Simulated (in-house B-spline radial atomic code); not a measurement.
# At⁵¹⁺: excited configurations in jj coupling

How much energy does it take to promote electrons of At⁵¹⁺ to other shells? Each configuration is solved by itself and compared with the reference.

Method: Dirac-Hartree-Fock, average of configuration, Fermi nucleus, basis-set limit. Code: in-house B-spline radial atomic code version 1.

**1. The atom as given**

```
element       : astatine (Z = 85)
charge        : +51
electrons     : 34
configuration : 1s2 2s2 2p6 3s2 3p6 3d10 4s2 4p-2 4p+2
Hamiltonian   : Dirac-Coulomb
nucleus       : Fermi, rms radius 5.539 fm
```

In configurations, a minus sign after the shell means j = l − 1/2 and a plus sign j = l + 1/2; the count of electrons follows.

Settings, as recorded:

```ini
Z = 85
electrons = 34.0
configuration = 1s2 2s2 2p6 3s2 3p6 3d10 4s2 4p-2 4p+2
hamiltonian = dirac
method = hf
spin_polarised = False
nucleus = fermi
rms_radius = 5.539118752509976
mass_number = 210
atomic_mass = 209.987147423
speed_of_light = 137.035999084
```

This reference run was done before. Its total energy is -20980.764883 hartree, and its levels are (the highest eight at most):

```csv
orbital,occupation,energy (eV),<r> (bohr)
3s1/2,2,-6985.04,0.1625
3p1/2,2,-6678.60,0.1531
3p3/2,4,-6057.51,0.1689
3d3/2,4,-5575.16,0.1462
3d5/2,6,-5444.38,0.1509
4s1/2,2,-3317.68,0.3261
4p1/2,2,-3179.97,0.3216
4p3/2,2,-2978.37,0.3438
```

**2. Run with 1s2 2s2 2p6 3s2 3p-1 3p+4 3d10 4s2 4p-1 4p+3 5s1**

The settings differ from step 1 so:

```diff
@@ -2,3 +2,3 @@
 electrons = 34.0
-configuration = 1s2 2s2 2p6 3s2 3p6 3d10 4s2 4p-2 4p+2
+configuration = 1s2 2s2 2p6 3s2 3p-1 3p+4 3d10 4s2 4p-1 4p+3 5s1
 hamiltonian = dirac
```

Results of the run (chosen fields of its result record, rounded):

```text
status: converged
iterations: 15
energy [hartree]: {"total": -20799.9107084, "kinetic": 24800.8477461, "nuclear": -49124.658273, "coulomb": 3809.30202065, "exact_exchange": -285.40220217}
breit [hartree]: {"gaunt": 29.62754, "retardation": -3.061172, "frequency_dependence": -0.6851613}
qed [hartree]: {"self_energy": 24.32418, "uehling": -5.414708, "wichmann_kroll": 0.261298}
recoil [hartree]: 0.03438797
total_with_corrections [hartree]: -20754.8243444
orbitals [hartree, bohr; first row names the columns]:
  - ["name", "occ", "eps", "<r>"]
  - ["1s1/2", 2.0, -3649.3601, 0.015286]
  - ["2s1/2", 2.0, -752.88028, 0.063412]
  - ["2p1/2", 2.0, -727.01191, 0.051977]
  - ["2p3/2", 4.0, -631.31428, 0.061105]
  - ["3s1/2", 2.0, -259.49689, 0.16189]
  - ["3p1/2", 1.0, -233.38713, 0.14217]
  - ["3p3/2", 4.0, -225.67072, 0.16806]
  - ["3d3/2", 4.0, -207.88066, 0.14535]
  - ["3d5/2", 6.0, -203.44895, 0.15003]
  - ["4s1/2", 2.0, -123.41639, 0.32379]
  - ["4p1/2", 1.0, -134.12737, 0.32911]
  - ["4p3/2", 3.0, -110.78591, 0.34107]
  - ["5s1/2", 1.0, -71.651078, 0.54768]
sum_r [bohr^k]: {"-1": 578.014, "1": 5.673099, "2": 1.590809}
energy_minus_base [hartree]: 180.854175
energy_minus_base_with_corrections [hartree]: 180.274695
```

It took 0.98 s on 1 thread, shared host.

energy_minus_base is the energy less that of the reference run.

**3. Run with 1s2 2s2 2p6 3s2 3p6 3d10 4s1 4p+4 7d+1**

The settings differ from step 2 so:

```diff
@@ -2,3 +2,3 @@
 electrons = 34.0
-configuration = 1s2 2s2 2p6 3s2 3p-1 3p+4 3d10 4s2 4p-1 4p+3 5s1
+configuration = 1s2 2s2 2p6 3s2 3p6 3d10 4s1 4p+4 7d+1
 hamiltonian = dirac
```

Results of the run:

```text
status: converged
iterations: 8
energy [hartree]: {"total": -20873.8992175, "kinetic": 24886.1108401, "nuclear": -49311.7744951, "coulomb": 3846.27144765, "exact_exchange": -294.507010156}
breit [hartree]: {"gaunt": 30.01272, "retardation": -3.10586, "frequency_dependence": -0.6925086}
qed [hartree]: {"self_energy": 24.18956, "uehling": -5.382161, "wichmann_kroll": 0.2598848}
recoil [hartree]: 0.03415572
total_with_corrections [hartree]: -20828.5834288
orbitals [hartree, bohr; first row names the columns]:
  - ["name", "occ", "eps", "<r>"]
  - ["1s1/2", 2.0, -3646.8025, 0.015287]
  - ["2s1/2", 2.0, -751.07111, 0.06346]
  - ["2p1/2", 2.0, -725.34283, 0.051951]
  - ["2p3/2", 4.0, -629.54969, 0.061141]
  - ["3s1/2", 2.0, -259.12229, 0.16241]
  - ["3p1/2", 2.0, -247.71901, 0.15322]
  - ["3p3/2", 4.0, -225.19367, 0.16836]
  - ["3d3/2", 4.0, -207.39105, 0.14596]
  - ["3d5/2", 6.0, -202.66612, 0.15064]
  - ["4s1/2", 1.0, -123.80803, 0.32475]
  - ["4p3/2", 4.0, -110.88806, 0.34253]
  - ["7d5/2", 1.0, -30.124671, 1.239]
sum_r [bohr^k]: {"-1": 580.2148, "1": 6.232122, "2": 2.91361}
energy_minus_base [hartree]: 106.865666
energy_minus_base_with_corrections [hartree]: 106.515611
```

Wall time 0.6 s (1 thread, shared host).

Radial density 4πr²n(r) and radial functions P(r) = rR(r):

```csv
r (bohr),4πr²n,4s1/2,7d5/2
0.00154,27.22,0.3459,0.0000
0.00234,45.86,0.4410,0.0001
0.00356,72.03,0.5349,0.0005
0.00541,101.6,0.5948,0.0015
0.00821,123.1,0.5619,0.0049
0.0125,123.5,0.3518,0.0148
0.0189,111.6,-0.0843,0.0416
0.0288,125.9,-0.6564,0.1086
0.0437,157.9,-0.9091,0.2417
0.0664,133.8,-0.2440,0.4205
0.101,124.1,1.0486,0.4465
0.153,131.2,0.9868,-0.0057
0.233,48.46,-1.1822,-0.5786
0.353,23.31,-2.0493,0.1335
0.536,3.781,-0.7029,0.4858
0.815,0.7341,-0.0441,-0.8429
1.24,1.108,-0.0003,1.0528
1.88,0.2123,0.0000,0.4607
2.86,4.969e-05,0.0000,0.0070
4.34,4.927e-12,0.0000,0.0000
```

Clear maxima of the radial density (full grid of the record): 0.010, 0.044, 0.12, 0.81, 1.5 bohr.

X-ray form factor of the spherical density:

```csv
sinθ/λ (1/Å),f (electrons)
0,34.000
0.1,33.792
0.2,33.236
0.3,32.493
0.4,31.706
0.6,30.139
0.8,28.296
1,26.141
1.4,21.953
1.8,18.286
2.5,13.429
4,7.225
6,4.685
```

**4. Run with 1s2 2s2 2p6 3s2 3p-2 3p+3 3d10 4s2 4p-2 4p+2 5d+1**

The settings differ from step 3 so:

```diff
@@ -2,3 +2,3 @@
 electrons = 34.0
-configuration = 1s2 2s2 2p6 3s2 3p6 3d10 4s1 4p+4 7d+1
+configuration = 1s2 2s2 2p6 3s2 3p-2 3p+3 3d10 4s2 4p-2 4p+2 5d+1
 hamiltonian = dirac
```

Results of the run:

```text
status: converged
iterations: 8
energy [hartree]: {"total": -20819.9156974, "kinetic": 24889.1834847, "nuclear": -49247.05006, "coulomb": 3825.45254884, "exact_exchange": -287.501670941}
breit [hartree]: {"gaunt": 29.88709, "retardation": -3.058885, "frequency_dependence": -0.6336487}
qed [hartree]: {"self_energy": 24.26261, "uehling": -5.416848, "wichmann_kroll": 0.2615267}
recoil [hartree]: 0.03403302
total_with_corrections [hartree]: -20774.5798115
orbitals [hartree, bohr; first row names the columns]:
  - ["name", "occ", "eps", "<r>"]
  - ["1s1/2", 2.0, -3648.1263, 0.015287]
  - ["2s1/2", 2.0, -752.18032, 0.063434]
  - ["2p1/2", 2.0, -726.74911, 0.051911]
  - ["2p3/2", 4.0, -630.4582, 0.061181]
  - ["3s1/2", 2.0, -259.13039, 0.16201]
  - ["3p1/2", 2.0, -248.30483, 0.15263]
  - ["3p3/2", 3.0, -225.38759, 0.16794]
  - ["3d3/2", 4.0, -207.88803, 0.14553]
  - ["3d5/2", 6.0, -202.87916, 0.15015]
  - ["4s1/2", 2.0, -123.29334, 0.32402]
  - ["4p1/2", 2.0, -118.29187, 0.31927]
  - ["4p3/2", 2.0, -110.69873, 0.3417]
  - ["5d5/2", 1.0, -61.592336, 0.57919]
sum_r [bohr^k]: {"-1": 579.4539, "1": 5.671284, "2": 1.615475}
energy_minus_base [hartree]: 160.849186
energy_minus_base_with_corrections [hartree]: 160.519228
```

It took 0.59 s on 1 thread, shared host.

**5. 1s2 2s2 2p6 3s2 3p6 3d-3 3d+6 4s2 4p-2 4p+2 8s1**

The settings differ from step 4 so:

```diff
@@ -2,3 +2,3 @@
 electrons = 34.0
-configuration = 1s2 2s2 2p6 3s2 3p-2 3p+3 3d10 4s2 4p-2 4p+2 5d+1
+configuration = 1s2 2s2 2p6 3s2 3p6 3d-3 3d+6 4s2 4p-2 4p+2 8s1
 hamiltonian = dirac
```

Results of the run:

```text
status: converged
iterations: 8
energy [hartree]: {"total": -20801.107602, "kinetic": 24875.1143801, "nuclear": -49160.3360765, "coulomb": 3771.96629815, "exact_exchange": -287.852203772}
breit [hartree]: {"gaunt": 29.9832, "retardation": -3.087388, "frequency_dependence": -0.6655868}
qed [hartree]: {"self_energy": 24.33061, "uehling": -5.420031, "wichmann_kroll": 0.2617014}
recoil [hartree]: 0.03416209
total_with_corrections [hartree]: -20755.6709316
orbitals [hartree, bohr; first row names the columns]:
  - ["name", "occ", "eps", "<r>"]
  - ["1s1/2", 2.0, -3649.4529, 0.015288]
  - ["2s1/2", 2.0, -754.1717, 0.063431]
  - ["2p1/2", 2.0, -728.44824, 0.051902]
  - ["2p3/2", 4.0, -632.58065, 0.061127]
  - ["3s1/2", 2.0, -261.01382, 0.16181]
  - ["3p1/2", 2.0, -249.60038, 0.1525]
  - ["3p3/2", 4.0, -226.88253, 0.16799]
  - ["3d3/2", 3.0, -209.58575, 0.14524]
  - ["3d5/2", 6.0, -204.77337, 0.14987]
  - ["4s1/2", 2.0, -124.43702, 0.32342]
  - ["4p1/2", 2.0, -119.39834, 0.31871]
  - ["4p3/2", 2.0, -111.8529, 0.34054]
  - ["8s1/2", 1.0, -24.992679, 1.562]
sum_r [bohr^k]: {"-1": 578.4338, "1": 6.668644, "2": 3.957732}
energy_minus_base [hartree]: 179.657281
energy_minus_base_with_corrections [hartree]: 179.428108
```

It took 1.2 s on 1 thread, shared host.

**6. 1s2 2s2 2p6 3s2 3p-2 3p+3 3d10 4s2 4p-1 4p+3 7s1**

The settings differ from step 5 so:

```diff
@@ -2,3 +2,3 @@
 electrons = 34.0
-configuration = 1s2 2s2 2p6 3s2 3p6 3d-3 3d+6 4s2 4p-2 4p+2 8s1
+configuration = 1s2 2s2 2p6 3s2 3p-2 3p+3 3d10 4s2 4p-1 4p+3 7s1
 hamiltonian = dirac
```

Results of the run:

```text
status: converged
iterations: 16
energy [hartree]: {"total": -20784.4003637, "kinetic": 24837.5677577, "nuclear": -49121.6092063, "coulomb": 3785.62325438, "exact_exchange": -285.982169506}
breit [hartree]: {"gaunt": 29.80228, "retardation": -3.054754, "frequency_dependence": -0.6462486}
qed [hartree]: {"self_energy": 24.28246, "uehling": -5.417337, "wichmann_kroll": 0.2615173}
recoil [hartree]: 0.03412408
total_with_corrections [hartree]: -20739.1383221
orbitals [hartree, bohr; first row names the columns]:
  - ["name", "occ", "eps", "<r>"]
  - ["1s1/2", 2.0, -3649.5772, 0.015287]
  - ["2s1/2", 2.0, -753.4947, 0.063427]
  - ["2p1/2", 2.0, -727.98618, 0.051917]
  - ["2p3/2", 4.0, -631.79707, 0.061183]
  - ["3s1/2", 2.0, -260.28264, 0.16191]
  - ["3p1/2", 2.0, -249.33772, 0.15275]
  - ["3p3/2", 3.0, -212.25975, 0.15619]
  - ["3d3/2", 4.0, -209.02945, 0.14543]
  - ["3d5/2", 6.0, -204.04138, 0.15006]
  - ["4s1/2", 2.0, -124.19062, 0.32366]
  - ["4p1/2", 1.0, -119.3405, 0.31859]
  - ["4p3/2", 3.0, -125.95343, 0.3525]
  - ["7s1/2", 1.0, -33.486788, 1.1666]
sum_r [bohr^k]: {"-1": 577.9781, "1": 6.275981, "2": 2.766242}
energy_minus_base [hartree]: 196.364519
energy_minus_base_with_corrections [hartree]: 195.960718
```

Wall time 1.1 s (1 thread, shared host).

**7. Run with 1s2 2s2 2p6 3s2 3p6 3d10 4s2 4p+4**

The settings differ from step 6 so:

```diff
@@ -2,3 +2,3 @@
 electrons = 34.0
-configuration = 1s2 2s2 2p6 3s2 3p-2 3p+3 3d10 4s2 4p-1 4p+3 7s1
+configuration = 1s2 2s2 2p6 3s2 3p6 3d10 4s2 4p+4
 hamiltonian = dirac
```

Results of the run:

```text
status: converged
iterations: 8
energy [hartree]: {"total": -20965.8364219, "kinetic": 25003.3913562, "nuclear": -49593.0535222, "coulomb": 3923.37625047, "exact_exchange": -299.550506389}
breit [hartree]: {"gaunt": 30.13469, "retardation": -3.119635, "frequency_dependence": -0.6900775}
qed [hartree]: {"self_energy": 24.30274, "uehling": -5.407166, "wichmann_kroll": 0.2610375}
recoil [hartree]: 0.03433478
total_with_corrections [hartree]: -20920.3205048
orbitals [hartree, bohr; first row names the columns]:
  - ["name", "occ", "eps", "<r>"]
  - ["1s1/2", 2.0, -3643.9984, 0.015287]
  - ["2s1/2", 2.0, -748.62645, 0.063462]
  - ["2p1/2", 2.0, -722.79367, 0.051962]
  - ["2p3/2", 4.0, -627.03931, 0.061154]
  - ["3s1/2", 2.0, -257.04396, 0.16236]
  - ["3p1/2", 2.0, -245.53282, 0.15335]
  - ["3p3/2", 4.0, -223.05088, 0.16855]
  - ["3d3/2", 4.0, -205.16893, 0.14614]
  - ["3d5/2", 6.0, -200.45256, 0.15084]
  - ["4s1/2", 2.0, -122.08236, 0.32609]
  - ["4p3/2", 4.0, -109.5259, 0.34381]
sum_r [bohr^k]: {"-1": 583.5244, "1": 5.328685, "2": 1.314905}
energy_minus_base [hartree]: 14.9284612
energy_minus_base_with_corrections [hartree]: 14.7785349
```

Run time: 0.44 s. Hardware: 1 thread, shared host.

**8. The excitation energies**

| net move | configuration | energy above the reference (eV) | with Breit, QED, recoil (eV) | largest <r> (bohr) |
| --- | --- | --- | --- | --- |
| 2×4p1/2 → 2×4p3/2 | 1s2 2s2 2p6 3s2 3p6 3d10 4s2 4p+4 | 406.22 | 402.14 | 0.344 |
| 2×4p1/2, 4s → 2×4p3/2, 7d5/2 | 1s2 2s2 2p6 3s2 3p6 3d10 4s1 4p+4 7d+1 | 2907.96 | 2898.44 | 1.24 |
| 3p3/2 → 5d5/2 | 1s2 2s2 2p6 3s2 3p-2 3p+3 3d10 4s2 4p-2 4p+2 5d+1 | 4376.93 | 4367.95 | 0.579 |
| 3d3/2 → 8s | 1s2 2s2 2p6 3s2 3p6 3d-3 3d+6 4s2 4p-2 4p+2 8s1 | 4888.72 | 4882.49 | 1.56 |
| 3p1/2, 4p1/2 → 4p3/2, 5s | 1s2 2s2 2p6 3s2 3p-1 3p+4 3d10 4s2 4p-1 4p+3 5s1 | 4921.29 | 4905.52 | 0.548 |
| 3p3/2, 4p1/2 → 4p3/2, 7s | 1s2 2s2 2p6 3s2 3p-2 3p+3 3d10 4s2 4p-1 4p+3 7s1 | 5343.35 | 5332.36 | 1.17 |

What this shows: At the bottom stands 2×4p1/2 → 2×4p3/2 (406.22 eV), at the top 3p3/2, 4p1/2 → 4p3/2, 7s (5343.35 eV). Koopmans' estimate of the ionisation threshold is 2978.37 eV; 4 configurations exceed it by over 2 % and could autoionise. Two partly filled shells share a symmetry and can mix in the average, which may lower the energy, for: 3p3/2 → 5d5/2; 3p1/2, 4p1/2 → 4p3/2, 5s; 3p3/2, 4p1/2 → 4p3/2, 7s. These are averages over configurations, without correlation, not spectroscopic levels.
